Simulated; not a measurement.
**HfZr3Te8: what a guessed cell relaxes into**

The task: take a trial cell of HfZr3Te8 to zero force and stress.

Program: an electronic-structure code. Level of theory: DFT PBE, scalar-relativistic, plane waves, PAW. These are calculated values, not measurements.

**1. The system as given**

Symmetry: P-3m1, No. 164, trigonal system. The conventional cell has a = 3.845 Å, b = 3.845 Å, c = 27.093 Å, α = 90.00°, β = 90.00°, γ = 120.00°. Zr (site symmetry 3m) is surrounded by 6 Te at 2.78 Å. Zr (site symmetry -3m) has 6 Te at 2.78 Å as nearest neighbours. Hf (site symmetry -3m) is surrounded by 6 Te at 2.78 Å. Te (site symmetry 3m) has 3 Zr at 2.78 Å as nearest neighbours. Te (site symmetry 3m) has 3 Hf at 2.78 Å as nearest neighbours.

Structure file:

```cif
data_structure
_symmetry_space_group_name_H-M 'P 1'
_symmetry_Int_Tables_number 1
_cell_length_a 3.8452
_cell_length_b 3.8452
_cell_length_c 27.0926
_cell_angle_alpha 90.000
_cell_angle_beta 90.000
_cell_angle_gamma 120.000
_cell_volume 346.92
loop_
_atom_site_label
_atom_site_type_symbol
_atom_site_fract_x
_atom_site_fract_y
_atom_site_fract_z
_atom_site_occupancy
Zr1 Zr 0.00000 0.00000 0.75000 1
Zr2 Zr 0.00000 0.00000 0.00000 1
Zr3 Zr 0.00000 0.00000 0.25000 1
Hf1 Hf 0.00000 0.00000 0.50000 1
Te1 Te 0.33333 0.66667 0.81183 1
Te2 Te 0.33333 0.66667 0.06183 1
Te3 Te 0.33333 0.66667 0.31183 1
Te4 Te 0.33333 0.66667 0.56183 1
Te5 Te 0.66667 0.33333 0.93817 1
Te6 Te 0.66667 0.33333 0.18817 1
Te7 Te 0.66667 0.33333 0.43817 1
Te8 Te 0.66667 0.33333 0.68817 1
```

The start is an ordering of an alloy on its end members' structure types: elements ordered on the sites of the HfTe2 type, Hf/Zr on Hf (P-3m1, No. 164).

**2. The guess as it stands, on a coarse mesh**

input.yaml reads:

```yaml
crystal:
  lattice:
    - [3.84523667, 0.0, 0.0]
    - [-1.92261833, 3.33007264, 0.0]
    - [0.0, 0.0, 27.09257446]
  atoms:
    - { symbol: Zr, position: [0.0, 0.0, 0.75] }
    - { symbol: Zr, position: [0.0, 0.0, 0.0] }
    - { symbol: Zr, position: [0.0, 0.0, 0.25] }
    - { symbol: Hf, position: [0.0, 0.0, 0.5] }
    - { symbol: Te, position: [0.33333333, 0.66666667, 0.81182516] }
    - { symbol: Te, position: [0.33333333, 0.66666667, 0.06182516] }
    - { symbol: Te, position: [0.33333333, 0.66666667, 0.31182516] }
    - { symbol: Te, position: [0.33333333, 0.66666667, 0.56182516] }
    - { symbol: Te, position: [0.66666667, 0.33333333, 0.93817484] }
    - { symbol: Te, position: [0.66666667, 0.33333333, 0.18817484] }
    - { symbol: Te, position: [0.66666667, 0.33333333, 0.43817484] }
    - { symbol: Te, position: [0.66666667, 0.33333333, 0.68817484] }
basis:
  ecutwfc: 420
kpoints:
  mp_grid: { grid: [6, 6, 1] }
hamiltonian:
  xc: pbe
scf:
  occupations: { method: gaussian, width: 0.1 }
  lower_state_search: "off"
output:
  forces: true
  stress: true
  eigenvalues: true
```

Run with:

```
> dft run input.yaml --threads 1 --pin off --max-ram 2560MiB --backend cpu --events-out ev --progress --plain --runs-dir out
```

The log of the run, cut to the lines that bear on the results:

```text
[...]
SCF converged after 7 iterations
Free energy (F): -84121.582519 eV
[...]
E sigma→0 (E₀):  -84121.567268 eV
Entropy (-TS):   -0.030503 eV (-2.542 meV/atom)
Fermi energy:    10.803249 eV
[...]
--- Forces (eV/Å), atoms counted from 1 ---
  atom   1  Zr     0.00000000     0.00000000     0.01092176
  atom   2  Zr     0.00000000     0.00000000     0.00000000
  atom   3  Zr    -0.00000000    -0.00000000    -0.01092176
  atom   4  Hf     0.00000000     0.00000000     0.00000000
  atom   5  Te     0.00000000     0.00000000     1.83361428
  atom   6  Te     0.00000000     0.00000000     1.83355258
  atom   7  Te     0.00000000     0.00000000     1.82656890
  atom   8  Te     0.00000000     0.00000000     1.60157294
[...]
--- Stress (GPa, compression-positive) ---
        9.194567      -0.000000       0.000000
        0.000000       9.194567      -0.000000
        0.000000      -0.000000      11.065068
  P = ⅓ Tr σ = 9.8181 GPa (98.181 kbar)
--- Band table (eV; the first three rows and the last of 7) ---
[...]
```

Wall time 15 s (1 thread of Arm Neoverse V2, shared host); peak memory 0.75 GiB.

Read-out: pressure 9.8 GPa, largest force 1.83 eV/Å, gap on this mesh none (metal). A cheap, loose relaxation comes first.

**3. Rough relaxation on the coarse mesh**

Edit input.yaml of step 2 so:

```diff
@@ -31 +31,6 @@
   eigenvalues: true
+relax:
+  adjacent_minimum: "off"
+  f_tol: 0.04
+  max_steps: 70
+  cell: { stress_tol: 0.4 }
```

Run with:

```
> dft run input.yaml --threads 1 --pin off --max-ram 2560MiB --backend cpu --events-out ev --progress --plain --runs-dir out
```

The log of the run:

```text
Warning: RAYON_NUM_THREADS=1 ignored (pool sized by the plan → 1); use --threads N
Engine: dft, aarch64-unknown-linux-gnu
Pseudopotentials: kind: paw
Pseudopotential: Zr, paw, valence charge 12, recommended cutoff 420 eV (normal), Zr.paw
Pseudopotential: Hf, paw, valence charge 26, recommended cutoff 420 eV (normal), Hf.paw
Pseudopotential: Te, paw, valence charge 16, recommended cutoff 420 eV (normal), Te.paw
Functional definition: PBE
  parameter kappa = 0.804
  parameter beta = 0.06672455060314922
  exchange = pbe_x(kappa = kappa, mu = beta*pi^2/3)
  correlation = pbe_c(beta = beta)
Crystal: 12 atoms, lattice volume = 346.918 Å³
Basis set: ecut = 420 eV, 6775 PW (Γ), exchange–correlation on 54×54×384 points (8 copies of the dense FFT grid, shifted against one another)
Bands: 114, of which v1, the nominal top of the filled ones, is band 95 counted from 1 (94 counted from 0)
Symmetry: 12 space group operations
Space group: P-3m1 (ITA 164), of the structure as read, at distance tolerance 7.0e-5 Å
k-points: 7 of 36
Non-local potential: Zr, projectors of the file, l = 0: 3, l = 1: 2, l = 2: 2, l = 3: 2
Non-local potential: Hf, projectors of the file, l = 0: 3, l = 1: 2, l = 2: 2, l = 3: 3
Non-local potential: Te, projectors of the file, l = 0: 2, l = 1: 2, l = 2: 2, l = 3: 2
PAW form: soft (Blöchl's): semilocal exchange-correlation on the pseudo side does not see the compensation charge
PAW one-centre angular grid: Zr, 590 points (default); XC on 64 Gauss nodes
PAW one-centre angular grid: Hf, 590 points (default); XC on 64 Gauss nodes
PAW one-centre angular grid: Te, 590 points (default); XC on 64 Gauss nodes
Initial density: superposition of atomic densities (neutral atoms: chi_scale 0, normalization atom), corrected by the library's trained network
Initial wavefunctions: pseudopotential atomic-orbital guess
Functional: x = pbe(κ = 0.804, μ = 0.2195149727645171), c = pbe(β = 0.06672455060314922)
SCF iter   1: F=—  HF=-84121.579076 eV  |F-HF|=—  |Δ(HF+E_count)|=         —  Δρ=1.66e-3  dr2=8.68e-3  ethr=1.77e-3  ⟨swp⟩=6.3  Hψ=2904  notcnv=0  defer=1
preconditioner: auto → LDOS  [metal: Δε(μ)=0.019 eV  Ē_g=8.693 eV  σ=0.100 eV  W_gap=0.10  n_scr=98 (ndim 8)  ℏωp=17.6 eV  f_vac=0.044  D(μ)=6.29/eV (n_scr^D=14)  β→1.0]
SCF iter   2: F=—  HF=-84121.582471 eV  |F-HF|=—  |Δ(HF+E_count)|=   3.39e-3  Δρ=4.20e-4  dr2=1.77e-3  ethr=4.57e-6  ⟨swp⟩=2.3  Hψ=1626  notcnv=0  defer=4
SCF iter   3: F=—  HF=-84121.582452 eV  |F-HF|=—  |Δ(HF+E_count)|=   1.85e-5  Δρ=1.93e-4  dr2=3.82e-4  ethr=9.32e-7  ⟨swp⟩=2.0  Hψ=1357  notcnv=0  defer=4
SCF iter   4: F=—  HF=-84121.582378 eV  |F-HF|=—  |Δ(HF+E_count)|=   7.38e-5  Δρ=4.35e-5  dr2=1.26e-5  ethr=2.01e-7  ⟨swp⟩=2.0  Hψ=1237  notcnv=0  defer=4
SCF iter   5: F=—  HF=-84121.582519 eV  |F-HF|=—  |Δ(HF+E_count)|=   1.41e-4  Δρ=1.41e-5  dr2=8.41e-7  ethr=6.62e-9  ⟨swp⟩=2.0  Hψ=1391  notcnv=0  defer=4
SCF iter   6: F=—  HF=-84121.582519 eV  |F-HF|=—  |Δ(HF+E_count)|=   1.51e-7  Δρ=5.67e-6  dr2=1.39e-7  ethr=5.26e-11  ⟨swp⟩=10.6  Hψ=3920  notcnv=0
SCF iter   7: F=-84121.582519 eV  HF=-84121.582519 eV  |F-HF|=1.83e-9  |Δ(HF+E_count)|=   1.76e-8  Δρ=1.48e-6  dr2=1.08e-8  ethr=5.26e-11  ⟨swp⟩=4.1  Hψ=2428  notcnv=0
SCF 1 converged in 7 iterations: F = -84121.582519 eV  dr2 = 1.08e-8
relax step   1: F+E_penalty+E_count = -84121.58251916 eV  Δ(F+E_penalty+E_count) = +0.000e0 eV  max|allowed force component| = 1.834e0 eV/Å  Δτ_max = 0.0000 Å  P = +9.818 GPa  Ω = 346.918 Å³  (7 SCF iters, dr2 threshold 1.00e-7 eV, accepted)
[... 18 lines left out ...]
relax step   2: F+E_penalty+E_count = -84122.23580535 eV  Δ(F+E_penalty+E_count) = -6.533e-1 eV  max|allowed force component| = 1.200e0 eV/Å  Δτ_max = 0.1948 Å  P = -4.588 GPa  Ω = 389.731 Å³  energy of the carried Pulay correction = -7.290e-3 eV  (12 SCF iters, dr2 threshold 1.20e-6 eV, accepted)
[... 13 lines left out ...]
relax step   3: F+E_penalty+E_count = -84122.88049816 eV  Δ(F+E_penalty+E_count) = -6.447e-1 eV  max|allowed force component| = 7.855e-2 eV/Å  Δτ_max = 0.1918 Å  P = -1.321 GPa  Ω = 398.301 Å³  energy of the carried Pulay correction = -8.649e-3 eV  (8 SCF iters, dr2 threshold 1.20e-6 eV, accepted)
[... 13 lines left out ...]
relax step   4: F+E_penalty+E_count = -84122.99552814 eV  Δ(F+E_penalty+E_count) = -1.150e-1 eV  max|allowed force component| = 5.165e-2 eV/Å  Δτ_max = 0.0390 Å  P = +0.073 GPa  Ω = 383.981 Å³  energy of the carried Pulay correction = -6.360e-3 eV  (8 SCF iters, dr2 threshold 1.20e-6 eV, accepted)
[... 11 lines left out ...]
relax step   5: F+E_penalty+E_count = -84123.00126478 eV  Δ(F+E_penalty+E_count) = -5.737e-3 eV  max|allowed force component| = 5.016e-3 eV/Å  Δτ_max = 0.0228 Å  P = +0.071 GPa  Ω = 385.539 Å³  energy of the carried Pulay correction = -6.614e-3 eV  (6 SCF iters, dr2 threshold 4.34e-7 eV, accepted)
[... 10 lines left out ...]
relax step   6: F+E_penalty+E_count = -84123.00732282 eV  Δ(F+E_penalty+E_count) = -6.058e-3 eV  max|allowed force component| = 5.546e-3 eV/Å  Δτ_max = 0.0000 Å  P = +0.067 GPa  Ω = 385.539 Å³  stress off target by 9.05e-2 GPa  SCF on the basis re-selected at this cell (its energy is not comparable with the rows above)  (6 SCF iters)
basis re-selected at this cell: Δ(F+E_penalty+E_count) = -6.058e-3 eV, ΔP = -0.004 GPa vs the last step (what re-selecting the basis moved, of the pressure what is left beyond the Pulay correction that the steps carried, after the strain that the cell walked since its last selection, with what the two solves' SCF thresholds leave and, on support functions, any second-order correction that the steps lacked; it is no measure of the basis error at this ecutwfc). This SCF's stress stands 9.05e-2 GPa from its target on what of the cell is left free (relax.cell.stress_tol is 4.00e-1 GPa) and its largest allowed force component is 5.55e-3 eV/Å (relax.f_tol is 4.00e-2 eV/Å): within both
SCF converged after 6 iterations
Free energy (F): -84123.007323 eV
Harris-Foulkes:  -84123.007323 eV  (|F-HF|=5.82e-10)
Internal energy: -84122.985559 eV  (E = F + TS)
E sigma→0 (E₀):  -84122.996441 eV
Entropy (-TS):   -0.021764 eV (-1.814 meV/atom)
Fermi energy:    9.277294 eV
--- Per-component energies (eV) ---
  E_band       = -2717.275022
  E_kinetic    = 2857.944049
  E_local      = -25708.774062  (includes V_loc(G=0)·N_el)
  E_nonlocal   = -3486.967034
  E_hartree    = 13573.965713
  E_xc         = -1777.534903
  E_vxc        = -1669.680116  (∫ρ·V_xc dr)
  E_paw        = -53088.654813  (= ΣΔE_a)
  E_vpaw       = -1857.728426  (= ΣTr[D̂ρ^β])
  E_aug_tail   = -0.001518  (compensation charges beyond the density's cutoff)
  E_ewald      = -16492.962991
  E_smearing   = -0.021764  (= −TS)
  E_closure    = 0.000000  (closes the sum)
  Σ components = -84123.007323   (vs F -84123.007323, Δ=0.00e0)
--- Forces (eV/Å), atoms counted from 1 ---
  atom   1  Zr    -0.00000000     0.00000000     0.00472668
  atom   2  Zr     0.00000000     0.00000000     0.00000000
  atom   3  Zr     0.00000000    -0.00000000    -0.00472668
  atom   4  Hf     0.00000000     0.00000000     0.00000000
  atom   5  Te    -0.00000000     0.00000000    -0.00554564
  atom   6  Te    -0.00000000     0.00000000    -0.00502655
  atom   7  Te    -0.00000000     0.00000000    -0.00001037
  atom   8  Te    -0.00000000     0.00000000    -0.00289552
  atom   9  Te     0.00000000    -0.00000000     0.00502655
  atom  10  Te     0.00000000    -0.00000000     0.00554564
  atom  11  Te     0.00000000    -0.00000000     0.00289552
  atom  12  Te     0.00000000    -0.00000000     0.00001037
  max |Σ_I F_I| component: 1.16e-18 eV/Å
--- Stress (GPa, compression-positive) ---
        0.055088      -0.000000      -0.000000
       -0.000000       0.055088       0.000000
       -0.000000       0.000000       0.090527
  P = ⅓ Tr σ = 0.0669 GPa (0.669 kbar)
--- Band table (eV; the first three rows and the last of 7) ---
  k-point 0: bands = ["-53.6623", "-40.3160", "-40.3160", "-40.3125", "-27.1163", "-27.1163", "-27.1131", "-27.1131", "-27.0955", "-27.0955", "-27.0950", "-27.0950", "-27.0855", "-27.0849", "-27.0003", "-27.0003", "-27.0003", "-27.0003", "-26.9965", "-26.9965", "-26.9950", "-26.9950", "-26.9886", "-26.9886", "-26.9886", "-26.9886", "-26.9820", "-26.9820", "-26.9820", "-26.9820", "-26.9779", "-26.9779", "-26.9772", "-26.9772", "-26.9723", "-26.9723", "-26.9692", "-26.9692", "-26.9692", "-26.9692", "-26.9681", "-26.9675", "-26.9585", "-26.9585", "-22.2720", "-22.2631", "-22.2631", "-18.3288", "-18.3288", "-18.3263", "-18.2861", "-18.2861", "-18.2861", "-18.2861", "-18.2823", "-18.2823", "-3.6564", "-3.6351", "-3.6338", "-3.6219", "-3.6219", "-3.6166", "-3.6166", "-2.6970", "-2.3969", "-2.3293", "-2.2048", "-1.7712", "-1.5842", "-1.5071", "-1.3658", "4.5230", "4.9325", "5.1031", "5.7041", "7.0395", "7.2386", "7.2386", "7.3544", "7.3544", "7.3674", "7.3674", "7.3839", "7.3839", "8.0309", "8.0629", "9.1141", "9.5713", "9.5713", "9.6837", "9.6837", "9.7305", "9.7305", "9.7970", "9.7970", "9.9551", "10.0347", "10.0347", "10.0380", "10.0380", "10.0437", "10.0437", "10.2055", "10.2055", "10.3890", "10.4275", "10.5714", "12.9440", "12.9440", "13.0721", "13.0721", "13.1644", "13.1644", "13.3913"]
[... 3 lines left out ...]
--- Relaxed structure (5 steps of the walk, 5 accepted, 1 SCFs on fresh bases) ---
  F+E_penalty+E_count = -84123.00732282 eV   max|allowed force component| = 5.546e-3 eV/Å   (the final SCF, on the basis selected at the relaxed cell)
  cell:  # Å, volume = 385.5395 Å³
    - [3.967432087609092, -2.978487635011892e-9, 1.0772649806313915e-17]
    - [-1.9837160412251, 3.435896977148246, -5.386324896153057e-18]
    - [7.590139230612712e-17, 2.376284235889273e-32, 28.282593047374448]
  atoms:
    - { symbol: Zr, position: [3.513505229814593e-19, 3.04580589014832e-28, 0.7513474865182419] }
    - { symbol: Zr, position: [-5.569948023069598e-34, 1.0104967543049007e-33, -4.268632052761632e-19] }
    - { symbol: Zr, position: [-3.513505229814593e-19, -3.0458041872443865e-28, 0.24865251348175804] }
    - { symbol: Hf, position: [-1.5407439555097887e-33, -3.968087394937395e-34, 0.5] }
    - { symbol: Te, position: [0.33333333333333337, 0.6666666666666667, 0.8150460711094041] }
    - { symbol: Te, position: [0.33333333333333337, 0.6666666666666667, 0.06374046291665511] }
    - { symbol: Te, position: [0.33333333333333337, 0.6666666666666667, 0.31243341362609856] }
    - { symbol: Te, position: [0.33333333333333337, 0.6666666666666667, 0.5628620362344188] }
    - { symbol: Te, position: [0.6666666666666665, 0.3333333333333333, 0.936259537083345] }
    - { symbol: Te, position: [0.6666666666666665, 0.3333333333333333, 0.1849539288905961] }
    - { symbol: Te, position: [0.6666666666666665, 0.3333333333333333, 0.4371379637655814] }
    - { symbol: Te, position: [0.6666666666666665, 0.3333333333333333, 0.6875665863739014] }
```

Wall time 2.1 min (1 thread of Arm Neoverse V2, shared host); peak memory 0.77 GiB.

The steps of the relaxation:

```
step  E - E(step 1) (eV/cell)  largest force component (eV/Å)  pressure (GPa)  volume (Å³)
   1                   0.0000                          1.8336            9.82       346.92
   2                  -0.6533                          1.2002           -4.59       389.73
   3                  -1.2980                          0.0785           -1.32       398.30
   4                  -1.4130                          0.0517            0.07       383.98
   5                  -1.4187                          0.0050            0.07       385.54
   6                  -1.4248                          0.0055            0.07       385.54
```

Step 1 is the start. Step 6 repeats the geometry before it on a plane-wave basis chosen anew for that cell, so its energy need not be comparable with the rows above.

|  | before | after | change |
| --- | --- | --- | --- |
| a (Å) | 3.845 | 3.967 | +3.2 % |
| b (Å) | 3.845 | 3.967 | +3.2 % |
| c (Å) | 27.093 | 28.283 | +4.4 % |
| volume (Å³/atom) | 28.91 | 32.13 | +11.1 % |
| shortest distance (Å) | 2.781 | 2.900 | +4.3 % |
| space group (0.01 Å) | P-3m1 | P-3m1 | same |

The end holds layers, chains or molecules that no bond joins, and this functional has no dispersion term, so the space between them comes out too large.

Forces and stress were held to the start's 12 operations: a distortion of lower symmetry was not tested.

**4. Spin check on a coarse mesh**

input.yaml reads:

```yaml
crystal:
  lattice:
    - [3.9674320876, 0.0, 0.0]
    - [-1.9837160438, 3.4358969757, 0.0]
    - [0.0, 0.0, 28.2825930474]
  atoms:
    - { symbol: Zr, position: [0.0, 0.0, 0.7513474865], spin: 1.0 }
    - { symbol: Zr, position: [0.0, 0.0, 0.0], spin: 1.0 }
    - { symbol: Zr, position: [0.0, 0.0, 0.2486525135], spin: 1.0 }
    - { symbol: Hf, position: [0.0, 0.0, 0.5] }
    - { symbol: Te, position: [0.3333333333, 0.6666666667, 0.8150460711] }
    - { symbol: Te, position: [0.3333333333, 0.6666666667, 0.0637404629] }
    - { symbol: Te, position: [0.3333333333, 0.6666666667, 0.3124334136] }
    - { symbol: Te, position: [0.3333333333, 0.6666666667, 0.5628620362] }
    - { symbol: Te, position: [0.6666666667, 0.3333333333, 0.9362595371] }
    - { symbol: Te, position: [0.6666666667, 0.3333333333, 0.1849539289] }
    - { symbol: Te, position: [0.6666666667, 0.3333333333, 0.4371379638] }
    - { symbol: Te, position: [0.6666666667, 0.3333333333, 0.6875665864] }
basis:
  ecutwfc: 420
kpoints:
  mp_grid: { grid: [6, 6, 1] }
hamiltonian:
  xc: pbe
scf:
  occupations: { method: gaussian, width: 0.1 }
  lower_state_search: "off"
output:
  forces: true
  stress: true
  eigenvalues: true
  populations: true
magnetization:
  spin_polarized: true
```

Run with:

```
> dft run input.yaml --threads 1 --pin off --max-ram 2560MiB --backend cpu --events-out ev --progress --plain --runs-dir out
```

The log of the run, cut to the lines that bear on the results:

```text
[...]
SCF converged after 21 iterations
Magnetization: 0.0000 μB (95.0000 up, 95.0000 down)
Absolute magnetization: 0.0000 μB (∫|ρ↑−ρ↓|, with the PAW one-centre terms)
Spin contamination: 0.0000 ħ² per cell (⟨S²⟩ above its minimum at these occupations)
[...]
Free energy (F): -84123.007323 eV
[...]
E sigma→0 (E₀):  -84122.996441 eV
Entropy (-TS):   -0.021764 eV (-1.814 meV/atom)
Fermi energy:    9.277292 eV
[...]
--- Forces (eV/Å), atoms counted from 1 ---
  atom   1  Zr     0.00000000    -0.00000000     0.00470776
  atom   2  Zr     0.00000000    -0.00000000     0.00000000
  atom   3  Zr    -0.00000000     0.00000000    -0.00470776
  atom   4  Hf    -0.00000000     0.00000000     0.00000000
  atom   5  Te    -0.00000000    -0.00000000    -0.00554969
  atom   6  Te    -0.00000000    -0.00000000    -0.00502595
  atom   7  Te    -0.00000000    -0.00000000    -0.00001086
  atom   8  Te     0.00000000    -0.00000000    -0.00290337
[...]
--- Stress (GPa, compression-positive) ---
        0.055089       0.000000       0.000000
        0.000000       0.055089       0.000000
        0.000000       0.000000       0.090536
  P = ⅓ Tr σ = 0.0669 GPa (0.669 kbar)
--- Band table (eV; the first three rows and the last of 14) ---
[...]
--- Löwdin populations: 12 sites ---
  site symbol       q [e]    m [muB]
     0     Zr     11.5472     0.0000
     1     Zr     11.5477     0.0000
     2     Zr     11.5472     0.0000
     3     Hf     25.5658     0.0000
     4     Te     16.1515    -0.0000
     5     Te     16.1523    -0.0000
     6     Te     16.1624    -0.0000
     7     Te     16.1267    -0.0000
     8     Te     16.1523    -0.0000
     9     Te     16.1515    -0.0000
    10     Te     16.1267    -0.0000
    11     Te     16.1624    -0.0000
  spilling = 0.003191 (of n_electrons = 190.000000)
```

Wall time 70 s (1 thread of Arm Neoverse V2, shared host); peak memory 1.1 GiB.

By site:

```csv
atom,Löwdin electrons
Zr1,11.55
Zr2,11.55
Zr3,11.55
Hf4,25.57
Te5,16.15
Te6,16.15
Te7,16.16
Te8,16.13
Te9,16.15
Te10,16.15
Te11,16.13
Te12,16.16
```

The Löwdin counts miss 0.61 of the 190 electrons, which the atomic orbitals do not span, so they are no charges.

The same cell is solved with trial moments on Zr. The largest site moment that stays is 0.00 μB and the cell's total 0.00 μB. The workflow keeps spin only above 0.25 μB on a site, so the next run goes without spin.

(Continued in part 2 of 2.)
